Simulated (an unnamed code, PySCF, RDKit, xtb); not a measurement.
# Solving BNH3F3, step by step, part 2 of 2

Only the formula BNH3F3 is given. Aim: find the structure of lowest free energy at 298.15 K, then its properties.

xtb, the unnamed code and PySCF; isolated molecules.

**12. Density, orbitals and dipole (PBE0/def2-TZVPD)**

The input, input.yaml:

```yaml
crystal:
  periodic: [false, false, false]
  atoms:
    - {symbol: B, position_ang: [-0.289982, 0.141332, 1.204341]}
    - {symbol: F, position_ang: [0.843383, 0.697271, 1.745071]}
    - {symbol: F, position_ang: [-0.788532, -0.932886, 1.899672]}
    - {symbol: F, position_ang: [-0.251320, -0.026579, -0.158120]}
    - {symbol: N, position_ang: [-1.468697, 1.342225, 1.425538]}
    - {symbol: H, position_ang: [-2.363186, 1.028210, 1.056416]}
    - {symbol: H, position_ang: [-1.196388, 2.194717, 0.941729]}
    - {symbol: H, position_ang: [-1.577869, 1.548759, 2.415684]}
basis:
  gaussian:
    orbitals: def2-TZVPD
hamiltonian:
  xc: {name: PBE0}
output: {forces: true, orbitals: {seedname: orbitals}}
```

Launch:

```sh
$ dft run input.yaml --threads 2 --pin off --max-ram 4350MiB --events-out events.jsonl --progress --plain --runs-dir runs
```

Log, cut to the lines that bear on the results:

```text
Warning: RAYON_NUM_THREADS=2 ignored (pool sized by the plan → 2); use --threads N
Functional definition: PBE0
  name "PBE0"
[...]
1088 factors; their error is unknown
[...]
mean field -10365.95331033 eV, -380.9417578591 hartree, gradient 1.9e-5 eV, S^2 0.000000; 0 other end points of the search recorded, 0 dependent functions left out
[...]
reference -10365.95335389 eV, -380.9417594601 hartree; 21, 21 occupied and 200, 200 virtual orbitals, 1088 factors
Total energy: -10365.95335389 eV, -380.9417594601 hartree
Atom 0 at    -0.289982     0.141332     1.204341 Å, force    -0.159811     0.163066     0.030006 eV/Å
Atom 1 at     0.843383     0.697271     1.745071 Å, force    -0.189315    -0.160604    -0.120273 eV/Å
Atom 2 at    -0.788532    -0.932886     1.899672 Å, force     0.147931     0.176216    -0.152056 eV/Å
Atom 3 at    -0.251320    -0.026579    -0.158120 Å, force     0.036790    -0.011137     0.273191 eV/Å
Atom 4 at    -1.468697     1.342225     1.425538 Å, force     0.082403    -0.084083    -0.015544 eV/Å
Atom 5 at    -2.363186     1.028210     1.056416 Å, force     0.081996     0.019443     0.029581 eV/Å
Atom 6 at    -1.196388     2.194717     0.941729 Å, force    -0.015917    -0.078513     0.039454 eV/Å
Atom 7 at    -1.577869     1.548759     2.415684 Å, force     0.015922    -0.024389    -0.084359 eV/Å
Dipole moment:    -0.868623     0.884964     0.163008 e Å
```

Wall time 14 s (2 threads of AMD EPYC (Zen 3), shared host); peak memory 0.52 GiB.

**13. Frequencies after a tight-binding relaxation (GFN2-xTB)**

The input, start.xyz:

```xyz
8
c538a
B     -0.289982     0.141332     1.204341
F      0.843383     0.697271     1.745071
F     -0.788532    -0.932886     1.899672
F     -0.251320    -0.026579    -0.158120
N     -1.468697     1.342225     1.425538
H     -2.363186     1.028210     1.056416
H     -1.196388     2.194717     0.941729
H     -1.577869     1.548759     2.415684
```

Launch:

```sh
$ xtb start.xyz --gfn 2 --ohess tight
```

Log, cut to the lines that bear on the results:

```text
* xtb version 6.7.1
[...]
          :  # basis functions                  23          :
[...]
          :  # electrons                        32          :
[...]
          :  Hamiltonian                  GFN2-xTB          :
[...]
          :  net charge                          0          :
          :  unpaired electrons                  0          :
[...]
   *** convergence criteria satisfied after 11 iterations ***
[...]
   *** GEOMETRY OPTIMIZATION CONVERGED AFTER 6 ITERATIONS ***
[...]
   *** convergence criteria satisfied after 3 iterations ***
[...]
         ::                     SUMMARY                     ::
         :::::::::::::::::::::::::::::::::::::::::::::::::::::
         :: total energy             -20.039520998689 Eh    ::
         :: gradient norm              0.000100818708 Eh/a0 ::
         :: HOMO-LUMO gap             11.064125418357 eV    ::
         ::.................................................::
         :: SCC energy               -20.130518352000 Eh    ::
         :: -> isotropic ES            0.109506318156 Eh    ::
         :: -> anisotropic ES         -0.001619580386 Eh    ::
         :: -> anisotropic XC         -0.006747853493 Eh    ::
         :: -> dispersion             -0.002616801634 Eh    ::
         :: repulsion energy           0.090997353312 Eh    ::
         :: add. restraining           0.000000000000 Eh    ::
         :: total charge               0.000000000000 e     ::
         :::::::::::::::::::::::::::::::::::::::::::::::::::::
[...]
        16        2.0000           -0.4732662             -12.8782 (HOMO)
        17                         -0.0666671              -1.8141 (LUMO)
[...]
     #   Z          covCN         q      C6AA      α(0)
     1   5 B        2.934     0.631    13.215     6.066
     2   9 F        0.722    -0.349    12.901     4.242
     3   9 F        0.722    -0.349    12.901     4.242
     4   9 F        0.722    -0.349    12.901     4.242
     5   7 N        3.349    -0.281    27.242     7.752
     6   1 H        0.860     0.232     0.955     1.531
     7   1 H        0.860     0.232     0.955     1.531
     8   1 H        0.860     0.232     0.955     1.531
[...]
          | TOTAL ENERGY              -20.039520998689 Eh   |
          | TOTAL ENTHALPY            -19.984097368624 Eh   |
          | TOTAL FREE ENERGY         -20.019401929656 Eh   |
          | GRADIENT NORM               0.000100814716 Eh/α |
[...]
```

**14. Electronic excitations (TD-CAM-B3LYP/def2-SVPD)**

An in-house driver calls PySCF's response routines at TD-CAM-B3LYP/def2-SVPD; it has no typed input.

Log:

```text
coarse grid: 7272 points
cycle   1  E = -380.6375970369  dE =  4.195e-01  |g| = 8.004e-01  |ddm| = 3.722e+00
cycle   2  E = -380.6151895936  dE =  2.241e-02  |g| = 9.675e-01  |ddm| = 1.573e+00
cycle   3  E = -380.7540645250  dE = -1.389e-01  |g| = 3.648e-02  |ddm| = 6.413e-01
cycle   4  E = -380.7542618577  dE = -1.973e-04  |g| = 1.971e-02  |ddm| = 8.822e-02
cycle   5  E = -380.7543363508  dE = -7.449e-05  |g| = 6.137e-03  |ddm| = 2.266e-02
cycle   6  E = -380.7543438562  dE = -7.505e-06  |g| = 4.304e-04  |ddm| = 5.614e-03
final grid: 73128 points
cycle   7  E = -380.7897754630  dE = -4.357e-05  |g| = 3.792e-03  |ddm| = 5.883e-02
cycle   8  E = -380.7897760444  dE = -5.815e-07  |g| = 3.824e-03  |ddm| = 6.073e-03
cycle   9  E = -380.7897783300  dE = -2.286e-06  |g| = 2.780e-04  |ddm| = 2.768e-03
cycle  10  E = -380.7897783482  dE = -1.822e-08  |g| = 1.699e-04  |ddm| = 4.583e-04
cycle  11  E = -380.7897783536  dE = -5.384e-09  |g| = 3.600e-05  |ddm| = 1.668e-04
cycle  12  E = -380.7897783539  dE = -3.054e-10  |g| = 6.446e-06  |ddm| = 6.580e-05
converged SCF energy = -380.7897783539

Static polarisability (au): isotropic 27.571, principal 26.808 26.809 29.095

Singlet excitations
state   eV       nm        f      main configurations
  1   9.0241    137.4   0.09404   H-1->L 0.97
  2   9.3312    132.9   0.00000   H->L 0.95
  3   9.9075    125.1   0.00709   H-2->L 0.94
  4   9.9075    125.1   0.00708   H-3->L 0.94
  5  10.5240    117.8   0.01574   H-4->L 0.86
  6  10.5240    117.8   0.01574   H-5->L 0.86
  7  10.9759    113.0   0.03227   H-1->L+1 0.46, H-1->L+2 0.43
  8  10.9759    113.0   0.03227   H-1->L+2 0.46, H-1->L+1 0.43

Triplet excitations (Tamm-Dancoff, eV): 8.7281 9.2799 9.8239
```

The roots found:

```csv
excited state,energy (eV),strength
1,9.024,0.0940
2,9.331,0.0000
3,9.908,0.0071
4,9.908,0.0071
5,10.524,0.0157
6,10.524,0.0157
7,10.976,0.0323
8,10.976,0.0323
```

**15. NMR shieldings (GIAO PBE0/pcSseg-1)**

An in-house driver calls PySCF's response routines at GIAO PBE0/pcSseg-1; it has no typed input.

Log:

```text
coarse grid: 7272 points
cycle   1  E = -380.6035631613  dE =  4.132e-01  |g| = 8.105e-01  |ddm| = 2.195e+00
cycle   2  E = -380.5447965185  dE =  5.877e-02  |g| = 1.090e+00  |ddm| = 9.005e-01
cycle   3  E = -380.7083318780  dE = -1.635e-01  |g| = 4.250e-02  |ddm| = 4.714e-01
cycle   4  E = -380.7085497356  dE = -2.179e-04  |g| = 2.697e-02  |ddm| = 3.832e-02
cycle   5  E = -380.7086879904  dE = -1.383e-04  |g| = 4.588e-03  |ddm| = 1.585e-02
cycle   6  E = -380.7086921429  dE = -4.153e-06  |g| = 7.504e-04  |ddm| = 2.806e-03
final grid: 73128 points
cycle   7  E = -380.7431116480  dE = -4.402e-05  |g| = 6.003e-03  |ddm| = 1.294e-02
cycle   8  E = -380.7431095993  dE =  2.049e-06  |g| = 6.959e-03  |ddm| = 6.090e-03
cycle   9  E = -380.7431175319  dE = -7.933e-06  |g| = 2.326e-04  |ddm| = 3.299e-03
cycle  10  E = -380.7431175416  dE = -9.688e-09  |g| = 9.953e-05  |ddm| = 1.911e-04
cycle  11  E = -380.7431175431  dE = -1.553e-09  |g| = 3.489e-05  |ddm| = 6.580e-05
cycle  12  E = -380.7431175433  dE = -1.669e-10  |g| = 7.471e-06  |ddm| = 1.772e-05
converged SCF energy = -380.7431175433

GIAO shielding tensors (ppm)
atom      isotropic    diamagn.    paramagn.     s11        s22        s33       span
  0 B      101.899     186.938     -85.039     88.060    108.818    108.818     20.758
  1 F      333.992     470.657    -136.665    300.645    322.675    378.656     78.011
  2 F      333.991     469.907    -135.915    300.645    322.673    378.655     78.010
  3 F      333.991     474.279    -140.287    300.644    322.674    378.656     78.012
  4 N      212.154     317.380    -105.227    205.800    205.802    224.860     19.061
  5 H       29.072      29.225      -0.153     24.013     25.265     37.937     13.923
  6 H       29.072      29.766      -0.694     24.014     25.265     37.937     13.924
  7 H       29.072      26.646       2.426     24.013     25.265     37.937     13.924
```

Isotropic shieldings, averaged over atoms that the bond graph makes equivalent (absolute, not shifts):

| atoms | shielding (ppm) |
| --- | --- |
| B1 | 101.9 |
| F2, F3, F4 | 334.0 |
| N5 | 212.2 |
| H6, H7, H8 | 29.07 |

**16. The cation at the same geometry (PBE0/def2-TZVPD)**

The input, input.yaml:

```yaml
basis:
  gaussian:
    orbitals: def2-TZVPD
crystal:
  periodic: [false, false, false]
  atoms:
    - {symbol: B, position_ang: [-0.289982, 0.141332, 1.204341]}
    - {symbol: F, position_ang: [0.843383, 0.697271, 1.745071]}
    - {symbol: F, position_ang: [-0.788532, -0.932886, 1.899672]}
    - {symbol: F, position_ang: [-0.251320, -0.026579, -0.158120]}
    - {symbol: "N", position_ang: [-1.468697, 1.342225, 1.425538]}
    - {symbol: H, position_ang: [-2.363186, 1.028210, 1.056416]}
    - {symbol: H, position_ang: [-1.196388, 2.194717, 0.941729]}
    - {symbol: H, position_ang: [-1.577869, 1.548759, 2.415684]}
total_charge: 1
magnetization:
  spin_polarized: true
  initial_magnetization: 1
hamiltonian:
  xc: {name: PBE0}
```

Launch:

```sh
$ dft run input.yaml --threads 2 --pin off --max-ram 4350MiB --events-out events.jsonl --progress --plain --runs-dir runs
```

Log:

```text
Warning: RAYON_NUM_THREADS=2 ignored (pool sized by the plan → 2); use --threads N
Functional definition: PBE0
  name "PBE0"
  parameter a = 0.25
  parameter kappa = 0.804
  parameter beta = 0.06672455060314922
  exchange = (1 - a)*pbe_x(kappa = kappa, mu = beta*pi^2/3) + a*exact_x
  correlation = pbe_c(beta = beta)
1088 factors; their error is unknown
mean field evaluation 1: about -10344.0956 eV, gradient 5.7e1 eV
mean field evaluation 2: about -10340.2345 eV, gradient 6.9e1 eV
mean field evaluation 4: about -10352.9866 eV, gradient 3.2e0 eV
mean field evaluation 8: about -10353.0214 eV, gradient 1.8e-1 eV
mean field evaluation 16: about -10353.0422 eV, gradient 1.1e-3 eV
mean field evaluation 32: about -10353.0601 eV, gradient 5.7e-4 eV
mean field evaluation 64: about -10352.4066 eV, gradient 9.3e0 eV
mean field -10353.06014502 eV, -380.4679427734 hartree, gradient 1.1e-5 eV, S^2 0.756658; 6 other end points of the search recorded, 0 dependent functions left out
reference -10353.06018449 eV, -380.4679442237 hartree; 21, 20 occupied and 200, 201 virtual orbitals, 1088 factors
Total energy: -10353.06018449 eV, -380.4679442237 hartree
```

Wall time 1.9 min (2 threads of AMD EPYC (Zen 3), shared host); peak memory 0.85 GiB.

Difference from the parent: 12.89 eV.

**17. The anion at the same geometry (PBE0/def2-TZVPD)**

The input, input.yaml:

```yaml
crystal:
  periodic: [false, false, false]
  atoms:
    - {symbol: B, position_ang: [-0.289982, 0.141332, 1.204341]}
    - {symbol: F, position_ang: [0.843383, 0.697271, 1.745071]}
    - {symbol: F, position_ang: [-0.788532, -0.932886, 1.899672]}
    - {symbol: F, position_ang: [-0.251320, -0.026579, -0.158120]}
    - {symbol: N, position_ang: [-1.468697, 1.342225, 1.425538]}
    - {symbol: H, position_ang: [-2.363186, 1.028210, 1.056416]}
    - {symbol: H, position_ang: [-1.196388, 2.194717, 0.941729]}
    - {symbol: H, position_ang: [-1.577869, 1.548759, 2.415684]}
basis:
  gaussian:
    orbitals: def2-TZVPD
total_charge: -1
magnetization:
  spin_polarized: true
  initial_magnetization: 1
hamiltonian:
  xc: pbe0
scf:
  lower_state_search: "off"
```

Launch:

```sh
$ dft run input.yaml --threads 2 --pin off --max-ram 4350MiB --events-out events.jsonl --progress --plain --runs-dir runs
```

Log, cut to the lines that bear on the results:

```text
Warning: RAYON_NUM_THREADS=2 ignored (pool sized by the plan → 2); use --threads N
Functional definition: PBE0
  name "PBE0"
[...]
1088 factors; their error is unknown
[...]
mean field -10365.54308808 eV, -380.9266824695 hartree, gradient 6.4e-6 eV, S^2 0.750227; 0 other end points of the search recorded, 0 dependent functions left out
reference -10365.54312116 eV, -380.9266836850 hartree; 22, 21 occupied and 199, 200 virtual orbitals, 1088 factors
Total energy: -10365.54312116 eV, -380.9266836850 hartree
Checks for a lower state left out: stability, starts, cluster_reference, orbital_swaps, neighbouring_geometries, increment
```

Run time: 14 s. Hardware: 2 threads of AMD EPYC (Zen 3), shared host; peak memory 0.58 GiB.

Parent less the species with the added electron: -0.41 eV. 

**18. The triplet at the same geometry (PBE0/def2-TZVPD)**

input.yaml, as its differences from that of step 17:

```diff
@@ -14,9 +14,6 @@
     orbitals: def2-TZVPD
-total_charge: -1
 magnetization:
   spin_polarized: true
-  initial_magnetization: 1
+  initial_magnetization: 2
 hamiltonian:
-  xc: pbe0
-scf:
-  lower_state_search: "off"
+  xc: {name: PBE0}
```

Launch:

```sh
$ dft run input.yaml --threads 2 --pin off --max-ram 4350MiB --events-out events.jsonl --progress --plain --runs-dir runs
```

Log:

```text
Warning: RAYON_NUM_THREADS=2 ignored (pool sized by the plan → 2); use --threads N
Functional definition: PBE0
  name "PBE0"
  parameter a = 0.25
  parameter kappa = 0.804
  parameter beta = 0.06672455060314922
  exchange = (1 - a)*pbe_x(kappa = kappa, mu = beta*pi^2/3) + a*exact_x
  correlation = pbe_c(beta = beta)
1088 factors; their error is unknown
mean field evaluation 1: about -10351.2296 eV, gradient 3.9e1 eV
mean field evaluation 2: about -10340.3457 eV, gradient 5.8e1 eV
mean field evaluation 4: about -10356.5419 eV, gradient 5.5e0 eV
mean field evaluation 8: about -10356.7118 eV, gradient 2.3e-1 eV
mean field evaluation 16: about -10357.2937 eV, gradient 1.2e0 eV
mean field evaluation 32: about -10356.8322 eV, gradient 9.1e0 eV
mean field -10357.50494556 eV, -380.6312861803 hartree, gradient 1.4e-5 eV, S^2 2.006313; 4 other end points of the search recorded, 0 dependent functions left out
reference -10357.50499341 eV, -380.6312879387 hartree; 22, 20 occupied and 199, 201 virtual orbitals, 1088 factors
Total energy: -10357.50499341 eV, -380.6312879387 hartree
```

Run time: 46 s. Hardware: 2 threads of AMD EPYC (Zen 3), shared host; peak memory 0.63 GiB.

It lies 8.45 eV above the singlet.

**19. Stability of the closed-shell solution (PBE0/def2-SVP)**

The input, job.py:

```python
# [NH3+][B-](F)(F)F
from pyscf import gto, dft

mol = gto.Mole()
mol.atom = [
    ('B', (-0.289982, 0.141332, 1.204341)),
    ('F', (0.843383, 0.697271, 1.745071)),
    ('F', (-0.788532, -0.932886, 1.899672)),
    ('F', (-0.251320, -0.026579, -0.158120)),
    ('N', (-1.468697, 1.342225, 1.425538)),
    ('H', (-2.363186, 1.028210, 1.056416)),
    ('H', (-1.196388, 2.194717, 0.941729)),
    ('H', (-1.577869, 1.548759, 2.415684)),
]
mol.max_memory = 3100
mol.basis = 'def2-svp'
mol.verbose = 3
mol.charge = 0
mol.spin = 0
mol.build()

mf = dft.RKS(mol)
mf.xc = 'pbe0'
mf = mf.density_fit(auxbasis='def2-universal-jkfit')
mf.grids.level = 3
mf.max_cycle = 100
mf.kernel()
if not mf.converged:
    mf = mf.newton().run(mf.mo_coeff, mf.mo_occ)

etot = mf.e_tot
print('E(%s) = %.9f' % ('PBE0', etot))
mo_i, mo_e, stable_i, stable_e = mf.stability(internal=True, external=True, return_status=True)
print('stable: internal', stable_i, 'external', stable_e)
```

Launch:

```sh
$ OMP_NUM_THREADS=2 python job.py
```

Log:

```text
converged SCF energy = -380.480030090874
E(PBE0) = -380.480030091
<class 'pyscf.df.df_jk.DFRKS'> wavefunction is stable in the internal stability analysis
<class 'pyscf.df.df_jk.DFRKS'> wavefunction is stable in the real -> complex stability analysis
<class 'pyscf.df.df_jk.DFRKS'> wavefunction is stable in the RHF/RKS -> UHF/UKS stability analysis
stable: internal True external True
```

**20. Summary of results**

The summary covers parts 1 to 2.

| quantity | value |
| --- | --- |
| lowest structure found | [NH3+][B-](F)(F)F, singlet, C3v |
| funnel | 2 starts, 2 minima at GFN2-xTB, 3 screening runs, 2 relaxed, 1 ranked |
| harmonic wavenumbers, lowest and highest (B3LYP-D3(BJ)/6-311G**) | 101 and 3576 cm⁻¹ |
| rotational constants, same geometry | 0.1616, 0.1539 cm⁻¹ |
| dipole moment (PBE0/def2-TZVPD) | 6.01 D |
| HOMO energy (PBE0/def2-TZVPD) | -10.33 eV |
| LUMO energy (PBE0/def2-TZVPD) | -0.71 eV |
| HOMO–LUMO gap (PBE0/def2-TZVPD) | 9.62 eV |
| lowest excitation (TD-CAM-B3LYP/def2-SVPD) | 9.02 eV (f = 0.094) |
| lowest triplet excitation, same level, Tamm-Dancoff | 8.73 eV |
| vertical ionisation energy | 12.89 eV |
| vertical electron affinity | -0.41 eV (unbound: the value depends on the basis) |
| vertical triplet less singlet | +8.45 eV |

What this shows: `[NH3+][B-](F)(F)F` comes out lowest. Only this structure reached the final ranking, so no rival was compared at the last level. Lowest found is not proven lowest: the search is finite, and each finalist counts with one conformer. Patterns outside the rules of the enumeration were met only by chance.
